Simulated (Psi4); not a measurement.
**MP3/def2-TZVP run of GeNH5 (Ge(NH2)H3)**

Aim: the energy change on altering one bond length of GeNH5 (Ge(NH2)H3) at MP3/def2-TZVP, from 2 runs. 

The calculation is run with Psi4 1.11.

3 further runs of the same task are left out: 3 set aside as unsound or not needed.

### Step 1. The molecule

GeNH5: 7 atoms, total charge 0, spin state singlet. SMILES: `[H][Ge]([H])([H])[NH2]`. The shape comes from GFN2-xTB, which is rough for such elements, and wasn't checked as a minimum.

Bond lengths: Ge1–N2 1.806 Å, N2–H3 1.011 Å, N2–H4 1.010 Å, Ge1–H5 1.491 Å, Ge1–H6 1.492 Å, Ge1–H7 1.508 Å. Angles: Ge1–N2–H3 116.5°, Ge1–N2–H4 116.8°, N2–Ge1–H5 106.0°, N2–Ge1–H6 106.1°, N2–Ge1–H7 115.4°, H3–N2–H4 108.2°, H5–Ge1–H6 111.4°, H5–Ge1–H7 109.1°, H6–Ge1–H7 108.9°.

### Step 2. The energy at MP3/def2-TZVP

geh5n.xyz

```xyz
7
GeH5N
Ge     0.001870     0.008200    -0.700060
N      0.101990     0.207170     1.092580
H      0.696620    -0.444610     1.586460
H     -0.773000     0.276660     1.592730
H      1.409380    -0.001760    -1.191150
H     -0.742670     1.197230    -1.206820
H     -0.694180    -1.242890    -1.173740
```

geh5n_ase.py

```python
import numpy as np
from ase.calculators.psi4 import Psi4
from ase.io import read

mol = read('geh5n.xyz')
calc = Psi4(atoms=mol, method='mp3', basis='def2-TZVP', memory='1600MB', num_threads=1, charge=0, multiplicity=1, label='geh5n', reference='rhf')
calc.psi4.set_options({'puream': True, 'e_convergence': 1e-09, 'd_convergence': 1e-08, 'scf_type': 'pk', 'num_frozen_docc': 10, 'mp_type': 'conv'})
mol.calc = calc

print(f'energy: {mol.get_potential_energy():.6f} eV')
```

Started as:

```console
$ python geh5n_ase.py
```

geh5n.dat, cut to the lines that bear on the results:

```text
[...]
  Running in c1 symmetry.
[...]
  Nuclear repulsion =  126.896946082118689
[...]
  Multiplicity = 1
[...]
  Nalpha       = 22
  Nbeta        = 22
[...]
    Number of basis functions: 109
[...]
   @RHF iter   1: -2131.43440442568635   -2.72722e+00   2.52160e-02 DIIS/ADIIS
[...]
   @RHF iter  12: -2132.74874513350096   -1.22782e-11   3.16056e-09 DIIS
[...]
    Orbital Energies [Eh]
    ---------------------
    Doubly Occupied:
       1A   -405.218966     2A    -52.127582     3A    -46.215250
       4A    -46.215217     5A    -46.214900     6A    -15.532169
       7A     -7.174125     8A     -5.150328     9A     -5.150202
      10A     -5.149641    11A     -1.627805    12A     -1.625746
      13A     -1.625397    14A     -1.621299    15A     -1.620569
      16A     -1.121939    17A     -0.732730    18A     -0.643407
      19A     -0.535120    20A     -0.482865    21A     -0.471957
      22A     -0.396044
[...]
  @RHF Final Energy: -2132.74874513350096
   => Energetics <=
    Nuclear Repulsion Energy =            126.8969460821186885
    One-Electron Energy =               -3225.9848677696604682
    Two-Electron Energy =                 966.3391765540409324
    Total Energy =                      -2132.7487451335009609
[...]
 Multipole Moments:
 ------------------------------------------------------------------------------------
     Multipole            Electronic (a.u.)      Nuclear  (a.u.)        Total (a.u.)
 ------------------------------------------------------------------------------------
 L = 1.  Multiply by 2.5417464519 to convert [e a0] to [Debye]
 Dipole X            :         -0.1403444           -0.0414417           -0.1817861
 Dipole Y            :         -0.2623983           -0.1133966           -0.3757949
 Dipole Z            :         -4.1443957            4.3325878            0.1881922
 Magnitude           :                                                    0.4579129
[...]
	SCS-MP2 Total Energy (a.u.)        : -2133.21102235156286
	SOS-MP2 Total Energy (a.u.)        : -2133.20586571963486
[...]
	SOS-PI-MP2 Total Energy (a.u.)     : -2133.24102884164540
[...]
	MP2 Total Energy (a.u.)            : -2133.22133561541750
[...]
	SCS-MP3 Total Energy (a.u.)        : -2133.21395710354227
[...]
	MP3 Total Energy (a.u.)            : -2133.23307462333605
[...]
```

On the terminal:

```text
energy: -58048.228674 eV
```

Run time: 9.3 s. Hardware: 1 thread of AMD EPYC 9B45 (Zen 5), shared host; peak memory 1.1 GiB.

### Step 3. The distorted shape at the same level

input.json

```json
{
  "schema_name": "qcschema_input",
  "schema_version": 1,
  "molecule": {
    "schema_name": "qcschema_molecule",
    "schema_version": 2,
    "symbols": ["Ge", "N", "H", "H", "H", "H", "H"],
    "geometry": [-0.22350169, -0.43569526, -5.3879739, 0.19273317, 0.39149456, 2.06467697, 1.31642101, -0.84019113, 2.99797491, -1.46075829, 0.52281163, 3.00982349, 2.43630673, -0.45451693, -6.3159995, -1.63047838, 1.8112458, -6.34561151, -1.53884556, -2.79991271, -6.28309937],
    "molecular_charge": 0,
    "molecular_multiplicity": 1,
    "fix_symmetry": "c1",
    "fix_com": true,
    "fix_orientation": true
  },
  "driver": "energy",
  "model": {
    "method": "mp3",
    "basis": "def2-TZVP"
  },
  "keywords": {
    "puream": true,
    "e_convergence": 1e-09,
    "d_convergence": 1e-08,
    "scf_type": "pk",
    "num_frozen_docc": 10,
    "mp_type": "conv"
  }
}
```

Started as:

```console
$ psi4 --qcschema input.json -n 1 --memory 1600MB
```

stdout, cut to the lines that bear on the results:

```text
[...]
  Running in c1 symmetry.
[...]
  Nuclear repulsion =   82.550816393428377
[...]
  Multiplicity = 1
[...]
  Nalpha       = 22
  Nbeta        = 22
[...]
    Number of basis functions: 109
[...]
   @RHF iter   1: -2131.07403170997168   -3.22544e+00   2.56322e-02 ADIIS/DIIS
[...]
   @RHF iter  15: -2132.51286292455234   -5.91172e-12   2.47808e-09 DIIS
[...]
    Orbital Energies [Eh]
    ---------------------
    Doubly Occupied:
       1A   -405.291960     2A    -52.199997     3A    -46.288697
       4A    -46.286680     5A    -46.286566     6A    -15.533704
       7A     -7.243440     8A     -5.220955     9A     -5.216894
      10A     -5.216852    11A     -1.694156    12A     -1.693376
      13A     -1.693286    14A     -1.686996    15A     -1.686848
      16A     -1.049565    17A     -0.761403    18A     -0.594845
      19A     -0.522517    20A     -0.516194    21A     -0.421464
      22A     -0.248941
[...]
  @RHF Final Energy: -2132.51286292455234
   => Energetics <=
    Nuclear Repulsion Energy =             82.5508163934283772
    One-Electron Energy =               -3135.4166858772341584
    Two-Electron Energy =                 920.3530065592535720
    Total Energy =                      -2132.5128629245523371
[...]
 Multipole Moments:
 ------------------------------------------------------------------------------------
     Multipole            Electronic (a.u.)      Nuclear  (a.u.)        Total (a.u.)
 ------------------------------------------------------------------------------------
 L = 1.  Multiply by 2.5417464519 to convert [e a0] to [Debye]
 Dipole X            :          6.4401626           -6.6802764           -0.2401137
 Dipole Y            :         12.4698298          -12.9623497           -0.4925200
 Dipole Z            :        169.5017179         -170.8993380           -1.3976201
 Magnitude           :                                                    1.5011903
[...]
	SCS-MP2 Total Energy (a.u.)        : -2133.03996758772655
	SOS-MP2 Total Energy (a.u.)        : -2133.03949940550547
[...]
	SOS-PI-MP2 Total Energy (a.u.)     : -2133.08000990404025
[...]
	MP2 Total Energy (a.u.)            : -2133.04090395216963
[...]
	SCS-MP3 Total Energy (a.u.)        : -2133.04351081718050
[...]
	MP3 Total Energy (a.u.)            : -2133.05507686998453
[...]
```

The result, in JSON:

```text
{
 "driver": "energy",
 "model": {
  "method": "mp3",
  "basis": "def2-TZVP"
 },
 "success": true,
 "return_result": -2133.0550768699845,
 "properties": {
  "calcinfo_nbasis": 109,
  "calcinfo_nmo": 109,
  "calcinfo_nalpha": 22,
  "calcinfo_nbeta": 22,
  "calcinfo_natom": 7,
  "nuclear_repulsion_energy": 82.55081639342838,
  "return_energy": -2133.0550768699845,
  "scf_one_electron_energy": -3135.416685877234,
  "scf_two_electron_energy": 920.3530065592536,
  "scf_dipole_moment": [-0.2401137333087302, -0.49251998884027337, -1.3976200810500927],
  "scf_total_energy": -2132.5128629245523,
  "scf_iterations": 15,
  "mp2_same_spin_correlation_energy": -0.12293604226868562,
  "mp2_opposite_spin_correlation_energy": -0.40510498534856043,
  "mp2_singles_energy": 0.0,
  "mp2_doubles_energy": -0.528041027617246,
  "mp2_correlation_energy": -0.5280410276172915,
  "mp2_total_energy": -2133.0409039521696
 }
}
```

Wall time 9 s (1 thread of AMD EPYC 9B45 (Zen 5), shared host); peak memory 1.1 GiB.

### Step 4. Outcome

Level: MP3/def2-TZVP, 10 core orbitals frozen.

```
                                                          quantity           value
                                         first shape: total energy  -2133.23307 Eh
                  first shape: HOMO energy (Hartree–Fock orbitals)       -10.78 eV
                  first shape: LUMO energy (Hartree–Fock orbitals)         3.23 eV
                first shape: HOMO–LUMO gap (Hartree–Fock orbitals)        14.00 eV
         first shape: correlation energy (10 core orbitals frozen)      -484.3 mEh
                                     distorted shape: total energy  -2133.05508 Eh
              distorted shape: HOMO energy (Hartree–Fock orbitals)        -6.77 eV
              distorted shape: LUMO energy (Hartree–Fock orbitals)        -1.63 eV
            distorted shape: HOMO–LUMO gap (Hartree–Fock orbitals)         5.14 eV
     distorted shape: correlation energy (10 core orbitals frozen)      -542.2 mEh
energy change with the Ge1–N2 bond stretched from 1.806 to 3.974 Å        4.844 eV
```

What this shows: One bond (distorted shape) is far stretched, which a spin-restricted single reference describes badly; perturbation theory on it can break down and give far too much correlation. With the Ge1–N2 bond stretched from 1.806 to 3.974 Å the energy rises by 4.84 eV (112 kcal/mol). The first shape isn't relaxed at this level, so the change isn't measured from a minimum. A restricted reference can't describe the breaking bond well at this length.
